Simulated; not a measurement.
# Al7Zn3In6: random occupations of a lattice

Aim: for Al7Zn3In6, see how the arrangement of the elements on one lattice changes energy, volume and gap.

Program: an electronic-structure code. Level of theory: DFT PBE, scalar-relativistic, plane waves, PAW. These are calculated values, not measurements.

### 1 Starting point

The cell holds 16 atoms (Al7In6Zn3): a = 7.510 Å, b = 7.510 Å, c = 7.510 Å, α = 109.47°, β = 109.47°, γ = 109.47°.

The sites of an ideal fcc lattice, at a guessed lattice constant, take 6 In, 3 Zn, 7 Al (sublattices apart by semicolons), with a shake of 0.02 Å. Warren-Cowley parameters of the first shell (negative: unlike neighbours preferred): Al-In -0.21, Al-Zn -0.02, In-Zn -0.18. In a cell this small the draw can fall short of the order aimed at.

Coordinates:

```xyz
16
Lattice="-4.3361 4.3361 -4.3361 4.3361 4.3361 4.3361 4.3361 -4.3361 -4.3361" Properties=species:S:1:pos:R:3 pbc="T T T"
Al    0.0237   -0.0169   -4.3569
Al    2.1684    2.1581   -4.3492
Al    2.1650   -0.0008   -2.1557
Al    2.1740    4.3340   -2.1753
Al    4.3251    4.3281   -4.3266
Al   -2.1703    4.3452   -2.1849
Al    4.3304    0.0032   -4.3286
Zn    6.5056    2.1648   -0.0032
Zn   -2.1545    2.1685   -4.3436
Zn    6.5003    0.0094   -2.1671
In    4.3316   -2.1650   -2.1687
In    4.3342    2.1811   -2.1606
In    4.3679   -0.0025   -0.0038
In    0.0001    2.1797   -2.1745
In    2.1981    2.2076    0.0057
In    0.0094    6.4925   -2.1367
```

### 2 Relaxing on a coarse mesh

Cell and atoms move without symmetry, on a coarse mesh with loose thresholds.

Input file input.yaml:

```yaml
crystal:
  lattice:
    - [-4.3360765, 4.3360765, -4.3360765]
    - [4.3360765, 4.3360765, 4.3360765]
    - [4.3360765, -4.3360765, -4.3360765]
  atoms:
    - { symbol: Al, position: [0.5004537888, 0.0007861077, 0.5051346913] }
    - { symbol: Al, position: [0.7503691319, 0.4988957223, 0.7515618009] }
    - { symbol: Al, position: [0.2484893308, 0.2495638371, 0.4982292311] }
    - { symbol: Al, position: [0.7506002898, 0.7504475451, 0.5015324067] }
    - { symbol: Al, position: [0.9979886891, 0.997810383, 0.9976376885] }
    - { symbol: Al, position: [0.7529898987, 0.250787156, 0.0016762418] }
    - { symbol: Al, position: [0.4995007803, 0.4997133622, 0.9984797254] }
    - { symbol: Zn, position: [0.2499884796, 0.9997965937, 0.7505373271] }
    - { symbol: Zn, position: [0.7509167194, 0.001612034, 0.2524252085] }
    - { symbol: Zn, position: [0.2509795002, 0.7506422752, 0.9994510309] }
    - { symbol: In, position: [0.0004280582, 0.2498258569, 0.7495592195] }
    - { symbol: In, position: [0.5006436624, 0.7512818725, 0.7489193819] }
    - { symbol: In, position: [0.0001433495, 0.5033812684, 0.5041051992] }
    - { symbol: In, position: [0.5020918333, 0.2513562528, 0.2507540855] }
    - { symbol: In, position: [0.2539112334, 0.5080275591, 0.25281289] }
    - { symbol: In, position: [0.9950446557, 0.7497469992, 0.2474644239] }
  symmetry: { detect: false }
basis:
  ecutwfc: 420
kpoints:
  mp_grid: { grid: [2, 2, 2], shift: [0.5, 0.5, 0.5] }
hamiltonian:
  xc: pbe
scf:
  occupations: { method: gaussian, width: 0.1 }
  lower_state_search: "off"
output:
  forces: true
  stress: true
  eigenvalues: true
relax:
  adjacent_minimum: "off"
  f_tol: 0.04
  max_steps: 50
  cell: { stress_tol: 0.3 }
```

Launch:

```
$ dft run input.yaml --threads 4 --pin off --max-ram 9216MiB --backend cpu --events-out ev --progress --plain --runs-dir out
```

The log of the run (excerpt; [...] marks lines left out):

```text
Warning: RAYON_NUM_THREADS=4 ignored (pool sized by the plan → 4); use --threads N
[...]
Pseudopotentials: kind: paw
Pseudopotential: Al, paw, valence charge 3, recommended cutoff 420 eV (normal), Al.paw
Pseudopotential: Zn, paw, valence charge 12, recommended cutoff 420 eV (normal), Zn.paw
Pseudopotential: In, paw, valence charge 13, recommended cutoff 420 eV (normal), In.paw
Functional definition: PBE
[...]
Crystal: 16 atoms, lattice volume = 326.100 Å³
Basis set: ecut = 420 eV, 6459 PW (Γ), exchange–correlation on 108×108×108 points (8 copies of the dense FFT grid, shifted against one another)
Bands: 84, of which v1, the nominal top of the filled ones, is band 68 counted from 1 (67 counted from 0)
Symmetry: 1 space group operations
k-points: 4 of 8 (time reversal used)
[...]
SCF iter   1: F=—  HF=-47302.375480 eV  |F-HF|=—  |Δ(HF+E_count)|=         —  Δρ=4.07e-3  dr2=3.07e-1  ethr=1.77e-3  ⟨swp⟩=7.2  Hψ=1453  notcnv=0  defer=2
[...]
relax step   1: F+E_penalty+E_count = -47302.31009653 eV  Δ(F+E_penalty+E_count) = +0.000e0 eV  max|allowed force component| = 5.773e-1 eV/Å  Δτ_max = 0.0000 Å  P = +2.366 GPa  Ω = 326.100 Å³  (9 SCF iters, dr2 threshold 1.00e-7 eV, accepted)
[...]
relax step   4: F+E_penalty+E_count = -47302.90891320 eV  Δ(F+E_penalty+E_count) = -2.576e-2 eV  max|allowed force component| = 6.401e-1 eV/Å  Δτ_max = 0.1629 Å  P = +1.057 GPa  Ω = 338.422 Å³  energy of the carried Pulay correction = -4.091e-3 eV  (8 SCF iters, dr2 threshold 1.60e-6 eV, accepted)
[...]
relax step   7: F+E_penalty+E_count = -47303.36615684 eV  Δ(F+E_penalty+E_count) = -1.161e-1 eV  max|allowed force component| = 1.912e-1 eV/Å  Δτ_max = 0.1953 Å  P = +0.188 GPa  Ω = 342.695 Å³  energy of the carried Pulay correction = -5.475e-3 eV  (6 SCF iters, dr2 threshold 1.60e-6 eV, accepted)
[...]
relax step  10: F+E_penalty+E_count = -47303.74100316 eV  Δ(F+E_penalty+E_count) = -1.401e-1 eV  max|allowed force component| = 1.692e-1 eV/Å  Δτ_max = 0.1974 Å  P = +0.022 GPa  Ω = 347.105 Å³  energy of the carried Pulay correction = -6.884e-3 eV  (7 SCF iters, dr2 threshold 1.60e-6 eV, accepted)
[...]
relax step  13: F+E_penalty+E_count = -47304.07969954 eV  Δ(F+E_penalty+E_count) = -1.142e-1 eV  max|allowed force component| = 1.511e-1 eV/Å  Δτ_max = 0.2000 Å  P = -0.038 GPa  Ω = 350.089 Å³  energy of the carried Pulay correction = -7.827e-3 eV  (7 SCF iters, dr2 threshold 1.60e-6 eV, accepted)
relax step  14: F+E_penalty+E_count = -47304.06515622 eV  Δ(F+E_penalty+E_count) = +1.454e-2 eV  max|allowed force component| = 2.327e-1 eV/Å  Δτ_max = 0.1947 Å  P = -0.209 GPa  Ω = 353.515 Å³  energy of the carried Pulay correction = -8.900e-3 eV  (7 SCF iters, dr2 threshold 1.43e-6 eV, [...]
relax step  15: F+E_penalty+E_count = -47304.11880725 eV  Δ(F+E_penalty+E_count) = -3.911e-2 eV  max|allowed force component| = 9.382e-2 eV/Å  Δτ_max = 0.0973 Å  P = +0.050 GPa  Ω = 349.882 Å³  energy of the carried Pulay correction = -7.762e-3 eV  (10 SCF iters, accepted)
```

### 3 The output, continued: elements placed on the fcc lattice with unlike neighbours

Output, continued:

```text
relax step  16: F+E_penalty+E_count = -47304.13370916 eV  Δ(F+E_penalty+E_count) = -1.490e-2 eV  max|allowed force component| = 7.093e-2 eV/Å  Δτ_max = 0.0962 Å  P = +0.092 GPa  Ω = 350.489 Å³  energy of the carried Pulay correction = -7.953e-3 eV  (7 SCF iters, dr2 threshold 5.50e-7 eV, accepted)
relax step  17: F+E_penalty+E_count = -47304.13990663 eV  Δ(F+E_penalty+E_count) = -6.197e-3 eV  max|allowed force component| = 4.703e-2 eV/Å  Δτ_max = 0.0530 Å  P = +0.005 GPa  Ω = 351.223 Å³  energy of the carried Pulay correction = -8.184e-3 eV  (6 SCF iters, dr2 threshold 3.35e-7 eV, accepted)
relax step  18: F+E_penalty+E_count = -47304.14208489 eV  Δ(F+E_penalty+E_count) = -2.178e-3 eV  max|allowed force component| = 1.863e-2 eV/Å  Δτ_max = 0.0196 Å  P = -0.023 GPa  Ω = 351.374 Å³  energy of the carried Pulay correction = -8.231e-3 eV  (6 SCF iters, dr2 threshold 1.38e-7 eV, accepted)
relax step  19: F+E_penalty+E_count = -47304.18213049 eV  Δ(F+E_penalty+E_count) = -4.005e-2 eV  max|allowed force component| = 1.809e-2 eV/Å  Δτ_max = 0.0000 Å  P = +0.140 GPa  Ω = 351.374 Å³  stress off target by 4.45e-1 GPa  SCF on the basis re-selected at this cell (its energy is not comparable with the rows above)  (7 SCF iters)
relax step  20: F+E_penalty+E_count = -47304.12469794 eV  Δ(F+E_penalty+E_count) = +5.743e-2 eV  max|allowed force component| = 9.803e-2 eV/Å  Δτ_max = 0.1735 Å  P = +0.010 GPa  Ω = 354.173 Å³  energy of the carried Pulay correction = -9.028e-4 eV  (7 SCF iters, dr2 threshold 4.95e-7 eV, rejected (line search))
relax step  21: F+E_penalty+E_count = -47304.18607801 eV  Δ(F+E_penalty+E_count) = -3.948e-3 eV  max|allowed force component| = 2.414e-2 eV/Å  Δτ_max = 0.0499 Å  P = -0.019 GPa  Ω = 353.221 Å³  energy of the carried Pulay correction = -5.995e-4 eV  (10 SCF iters, accepted)
iter 1 solved again at ethr=2.71e-6 eV; its pass at ethr=3.10e-3 eV (dr2=3.66e-3 eV) is discarded
SCF iter   1: F=—  HF=-47304.186620 eV  |F-HF|=—  |Δ(HF+E_count)|=         —  Δρ=7.98e-5  dr2=5.99e-7  ethr=2.71e-6  ⟨swp⟩=2.0  Hψ=2136  notcnv=0
eigensolver tolerance schedule: the retry pair's looser diagonalisation over-reported the residual by 6110.90 of it (diagonalisation noise at an unbounded share of the residual, at the tolerance the schedule requests for it); recorded, not acted on — ethr = c·dr2/N_el stays at c = 1.0e-1
preconditioner: auto → Resta (q_TF=auto, 2.324 Å⁻¹)  ε∞=4.9  [insulator: Δε(μ)=0.314 eV  Ē_g=11.590 eV  σ=0.100 eV  W_gap=0.97  n_scr=74 (ndim 8)  ℏωp=23.0 eV  f_vac=0.000  D(μ)=0.74/eV (n_scr^D=0)  ε∞_Penn≈4.9]
SCF iter   2: F=—  HF=-47304.186640 eV  |F-HF|=—  |Δ(HF+E_count)|=   2.03e-5  Δρ=4.05e-5  dr2=2.05e-7  ethr=4.44e-10  ⟨swp⟩=3.0  Hψ=857  notcnv=0
SCF iter   3: F=—  HF=-47304.186679 eV  |F-HF|=—  |Δ(HF+E_count)|=   3.84e-5  Δρ=1.27e-5  dr2=1.93e-8  ethr=1.51e-10  ⟨swp⟩=2.2  Hψ=474  notcnv=0
SCF iter   4: F=-47304.186683 eV  HF=-47304.186683 eV  |F-HF|=2.06e-8  |Δ(HF+E_count)|=   4.13e-6  Δρ=1.78e-6  dr2=4.66e-9  ethr=4.27e-12  ⟨swp⟩=7.8  Hψ=1362  notcnv=0
SCF 22 converged in 4 iterations: F = -47304.186683 eV  dr2 = 4.66e-9
relax step  22: F+E_penalty+E_count = -47304.18668284 eV  Δ(F+E_penalty+E_count) = -6.048e-4 eV  max|allowed force component| = 2.419e-2 eV/Å  Δτ_max = 0.0000 Å  P = -0.020 GPa  Ω = 353.221 Å³  stress off target by 6.43e-2 GPa  SCF on the basis re-selected at this cell (its energy is not comparable with the rows above)  (4 SCF iters)
basis re-selected at this cell: Δ(F+E_penalty+E_count) = -6.048e-4 eV, ΔP = -0.001 GPa vs the last step (what re-selecting the basis moved, of the pressure what is left beyond the Pulay correction that the steps carried, after the strain that the cell walked since its last selection, with what the two solves' SCF thresholds leave and, on support functions, any second-order correction that the steps lacked; it is no measure of the basis error at this ecutwfc). This SCF's stress stands 6.43e-2 GPa from its target on what of the cell is left free (relax.cell.stress_tol is 3.00e-1 GPa) and its largest allowed force component is 2.42e-2 eV/Å (relax.f_tol is 4.00e-2 eV/Å): within both
SCF converged after 4 iterations
Free energy (F): -47304.186683 eV
Harris-Foulkes:  -47304.186683 eV  (|F-HF|=2.06e-8)
Internal energy: -47304.182983 eV  (E = F + TS)
E sigma→0 (E₀):  -47304.184833 eV
Entropy (-TS):   -0.003699 eV (-0.231 meV/atom)
Fermi energy:    8.100262 eV
--- Per-component energies (eV) ---
  E_band       = -161.347258
  E_kinetic    = 1990.112308
  E_local      = -13887.758630  (includes V_loc(G=0)·N_el)
  E_nonlocal   = 4103.199592
  E_hartree    = 5791.636720
  E_xc         = -1979.412009
  E_vxc        = -950.155720  (∫ρ·V_xc dr)
  E_paw        = -33661.775063  (= ΣΔE_a)
  E_vpaw       = -3000.013084  (= ΣTr[D̂ρ^β])
  E_aug_tail   = -0.000942  (compensation charges beyond the density's cutoff)
  E_ewald      = -9660.184959
  E_smearing   = -0.003699  (= −TS)
  E_closure    = 0.000000  (closes the sum)
  Σ components = -47304.186683   (vs F -47304.186683, Δ=0.00e0)
--- Forces (eV/Å), atoms counted from 1 ---
  atom   1  Al    -0.00763098     0.00081090     0.00652204
  atom   2  Al     0.00033266     0.00001748     0.00300594
  atom   3  Al     0.00660664    -0.01067211     0.00257829
  atom   4  Al    -0.00762529     0.00769003    -0.00832535
  atom   5  Al    -0.01041944    -0.00038846     0.00732490
  atom   6  Al     0.00013171     0.00106741    -0.02418805
  atom   7  Al     0.00649048     0.00168032    -0.00043815
  atom   8  Zn    -0.00170349    -0.00462322    -0.00313750
  atom   9  Zn     0.00964031    -0.00442095     0.00445280
  atom  10  Zn    -0.00231481    -0.00121966    -0.00689087
  atom  11  In     0.00350376     0.00162657     0.00247379
  atom  12  In    -0.00232026    -0.00403334    -0.00308821
  atom  13  In    -0.00912762     0.00768320    -0.00141771
  atom  14  In     0.00791247     0.01153925     0.00398951
  atom  15  In     0.01077170    -0.00802901     0.01757079
  atom  16  In    -0.00425170     0.00127240    -0.00042975
  max |Σ_I F_I| component: 3.86e-6 eV/Å
--- Stress (GPa, compression-positive) ---
       -0.007373       0.002653       0.020408
        0.002653      -0.040866       0.033368
        0.020408       0.033368      -0.011840
  P = ⅓ Tr σ = -0.0200 GPa (-0.200 kbar)
--- Band table (eV) ---
  k-point 0: bands = ["-6.5084", "-6.4653", "-6.4465", "-6.4375", "-6.4318", "-6.4209", "-6.4016", "-6.3900", "-6.3723", "-6.3611", "-6.3510", "-6.3471", "-6.3404", "-6.3314", "-6.3271", "-6.3230", "-6.3103", "-6.3022", "-6.2956", "-6.2829", "-6.2806", "-6.2749", "-6.2698", "-6.2628", "-6.2488", "-6.2461", "-6.2312", "-6.2234", "-6.1894", "-6.1741", "-0.8511", "-0.1010", "0.1051", "0.2525", "0.6185", "0.6807", "0.7496", "0.8017", "0.8271", "0.8391", "0.8609", "0.8740", "0.8924", "0.9245", "0.9376", "0.9619", "0.9780", "1.0367", "1.0684", "2.8497", "3.0859", "3.2576", "3.4820", "3.6950", "3.7734", "3.9685", "4.2983", "4.5958", "4.8163", "5.1411", "5.5281", "6.6162", "6.6940", "6.9669", "7.2149", "7.4616", "7.7204", "8.7184", "8.8438", "8.9263", "9.0513", "9.4339", "9.6358", "9.7416", "10.1670", "10.7515", "10.9394", "11.2570", "11.3435", "11.5992", "11.9526", "12.1160", "12.3005", "12.4134"]
  k-point 1: bands = ["-6.5083", "-6.4669", "-6.4449", "-6.4377", "-6.4304", "-6.4218", "-6.3996", "-6.3899", "-6.3768", "-6.3612", "-6.3567", "-6.3496", "-6.3435", "-6.3329", "-6.3273", "-6.3189", "-6.3091", "-6.3057", "-6.2963", "-6.2821", "-6.2793", "-6.2692", "-6.2658", "-6.2622", "-6.2477", "-6.2438", "-6.2332", "-6.2229", "-6.1907", "-6.1730", "-1.2015", "0.2856", "0.4476", "0.5709", "0.6450", "0.7061", "0.7291", "0.7894", "0.8151", "0.8535", "0.8742", "0.8941", "0.9045", "0.9420", "0.9571", "0.9882", "1.0366", "1.1180", "1.2989", "1.5345", "2.3538", "2.8317", "3.1650", "3.3321", "3.4904", "4.1931", "4.5417", "5.4400", "5.5643", "5.9649", "6.2312", "6.6166", "7.0102", "7.0958", "7.4165", "7.6504", "7.7662", "7.9375", "8.4261", "8.7231", "9.1170", "9.3274", "9.5948", "9.7019", "9.9492", "10.1316", "10.4536", "10.7414", "10.9652", "11.2586", "11.6399", "11.7741", "12.1330", "12.2119"]
  k-point 2: bands = ["-6.5074", "-6.4644", "-6.4470", "-6.4395", "-6.4316", "-6.4195", "-6.4005", "-6.3912", "-6.3725", "-6.3636", "-6.3581", "-6.3506", "-6.3372", "-6.3309", "-6.3283", "-6.3193", "-6.3099", "-6.3051", "-6.2958", "-6.2838", "-6.2761", "-6.2706", "-6.2668", "-6.2627", "-6.2503", "-6.2444", "-6.2319", "-6.2241", "-6.1894", "-6.1752", "-1.2290", "0.3151", "0.4688", "0.5937", "0.6398", "0.7137", "0.7603", "0.7984", "0.8128", "0.8568", "0.8621", "0.9009", "0.9093", "0.9278", "0.9535", "0.9791", "1.0262", "1.0968", "1.2965", "1.6156", "2.3597", "2.7843", "3.1027", "3.3598", "3.4679", "4.0160", "4.5375", "5.3510", "5.5223", "5.7660", "6.4163", "6.9254", "7.0288", "7.1390", "7.3786", "7.5373", "7.7029", "8.2890", "8.6393", "8.8185", "9.0377", "9.4063", "9.7164", "9.8541", "9.9726", "10.2524", "10.4202", "10.6039", "10.8451", "11.2867", "11.4657", "11.6059", "11.9294", "12.0729"]
  k-point 3: bands = ["-6.5079", "-6.4657", "-6.4433", "-6.4401", "-6.4314", "-6.4195", "-6.4005", "-6.3876", "-6.3732", "-6.3666", "-6.3605", "-6.3475", "-6.3383", "-6.3321", "-6.3255", "-6.3203", "-6.3098", "-6.3007", "-6.2986", "-6.2844", "-6.2794", "-6.2730", "-6.2670", "-6.2572", "-6.2551", "-6.2400", "-6.2341", "-6.2242", "-6.1890", "-6.1749", "-1.1887", "0.3010", "0.4649", "0.5447", "0.6816", "0.7141", "0.7439", "0.7936", "0.8042", "0.8398", "0.8707", "0.8923", "0.9117", "0.9304", "0.9504", "1.0337", "1.0513", "1.1182", "1.2108", "1.4215", "2.2081", "2.7837", "3.1216", "3.3447", "3.6897", "4.3776", "4.9713", "5.4885", "5.8567", "5.9513", "6.1799", "6.4774", "6.7707", "7.0995", "7.1940", "7.4496", "7.5947", "7.9336", "8.2517", "8.5763", "9.0442", "9.1643", "9.3710", "9.7180", "9.8115", "10.1208", "10.5864", "10.7624", "11.1092", "11.4466", "11.7074", "12.0634", "12.3544", "12.4242"]
--- Relaxed structure (20 steps of the walk, 18 accepted, 2 SCFs on fresh bases) ---
  F+E_penalty+E_count = -47304.18668284 eV   max|allowed force component| = 2.419e-2 eV/Å   (the final SCF, on the basis selected at the relaxed cell)
  cell:  # Å, volume = 353.2213 Å³
    - [-4.8833087686364465, 5.014875379409966, -5.1790617987044]
    - [4.344754631643159, 3.9224882231466713, 4.625228779434394]
    - [4.31205732716959, -4.461042360139959, -4.053977337967537]
  atoms:
    - { symbol: Al, position: [0.5242757191302563, 0.042450934676503814, 0.5809563603332273] }
    - { symbol: Al, position: [0.7625746844471626, 0.5095851656433433, 0.7421400641476231] }
    - { symbol: Al, position: [0.38359177452079124, 0.329538188187634, 0.5914698906948562] }
    - { symbol: Al, position: [0.6644840552296827, 0.6754824637523655, 0.47060153903864343] }
    - { symbol: Al, position: [1.0180770858006942, 0.9610900567549497, 0.8875890856215944] }
    - { symbol: Al, position: [0.8516457941857244, 0.3362814729714222, -4.4131300866390166e-5] }
    - { symbol: Al, position: [0.6153348503436602, 0.4816944173653321, 1.0432981982587168] }
    - { symbol: Zn, position: [0.27526153730332115, 1.055423483333875, 0.7474838551592755] }
    - { symbol: Zn, position: [0.5072079919292226, -0.22223249464017866, 0.18071059495046748] }
    - { symbol: Zn, position: [0.1454764555116855, 0.6769187145735865, 0.9972938648945898] }
    - { symbol: In, position: [-0.06115685863164724, 0.1918758650547264, 0.6197815395687166] }
    - { symbol: In, position: [0.6289640579896328, 0.8518348887376006, 0.882431963658562] }
    - { symbol: In, position: [-0.03708649938240244, 0.5648182000933856, 0.4750956720258927] }
    - { symbol: In, position: [0.47465728753931075, 0.16725761548353515, 0.22185544615498787] }
    - { symbol: In, position: [0.24604518427544056, 0.493810224961426, 0.31668237000404903] }
    - { symbol: In, position: [1.0051862809074636, 0.897845628250493, 0.25293423898966366] }
```

It took 33 s on 4 threads of AMD EPYC 9R45 (Zen 5), shared host; peak memory 1 GiB.

Relaxation path:

| step | energy from step 1 (eV/cell) | largest force component (eV/Å) | pressure (GPa) | volume (Å³) |
| --- | --- | --- | --- | --- |
| 1 | 0.0000 | 0.5773 | 2.37 | 326.10 |
| 2 | -0.4187 | 0.2793 | -0.79 | 346.58 |
| 3 | -0.5731 | 0.2612 | -0.30 | 343.83 |
| 4 | -0.5988 | 0.6401 | 1.06 | 338.42 |
| 5 | -0.7864 | 0.2224 | 0.27 | 339.71 |
| 6 | -0.9400 | 0.2489 | 0.28 | 340.41 |
| 7 | -1.0561 | 0.1912 | 0.19 | 342.70 |
| 8 | -1.1530 | 0.1354 | 0.14 | 344.26 |
| 9 | -1.2908 | 0.1125 | 0.02 | 346.06 |
| 10 | -1.4309 | 0.1692 | 0.02 | 347.10 |
| 11 | -1.5332 | 0.2146 | 0.07 | 347.29 |
| 12 | -1.6554 | 0.2315 | 0.10 | 347.90 |
| 13 | -1.7696 | 0.1511 | -0.04 | 350.09 |
| 14x | -1.7551 | 0.2327 | -0.21 | 353.51 |
| 15 | -1.8087 | 0.0938 | 0.05 | 349.88 |
| 16 | -1.8236 | 0.0709 | 0.09 | 350.49 |
| 17 | -1.8298 | 0.0470 | 0.00 | 351.22 |
| 18 | -1.8320 | 0.0186 | -0.02 | 351.37 |
| 19 | -1.8720 | 0.0181 | 0.14 | 351.37 |
| 20x | -1.8146 | 0.0980 | 0.01 | 354.17 |
| 21 | -1.8760 | 0.0241 | -0.02 | 353.22 |
| 22 | -1.8766 | 0.0242 | -0.02 | 353.22 |

Step 1 is the start. Steps 19, 22 repeat the geometry before on a plane-wave basis chosen anew for that cell, so the energy can jump there without any move; the table keeps such jumps. 2 steps were tried and not accepted (marked x).

| input's cell | before | after | change |
| --- | --- | --- | --- |
| a (Å) | 7.510 | 8.707 | +15.9 % |
| b (Å) | 7.510 | 7.460 | -0.7 % |
| c (Å) | 7.510 | 7.411 | -1.3 % |
| α (°) | 109.47 | 108.47 | -1.00° |
| β (°) | 109.47 | 110.34 | +0.87° |
| γ (°) | 109.47 | 113.11 | +3.64° |
| volume (Å³/atom) | 20.38 | 22.08 | +8.3 % |

Largest move: Zn9, 1.86 Å, apart from the change of the cell.

[end of part 1 of 2]
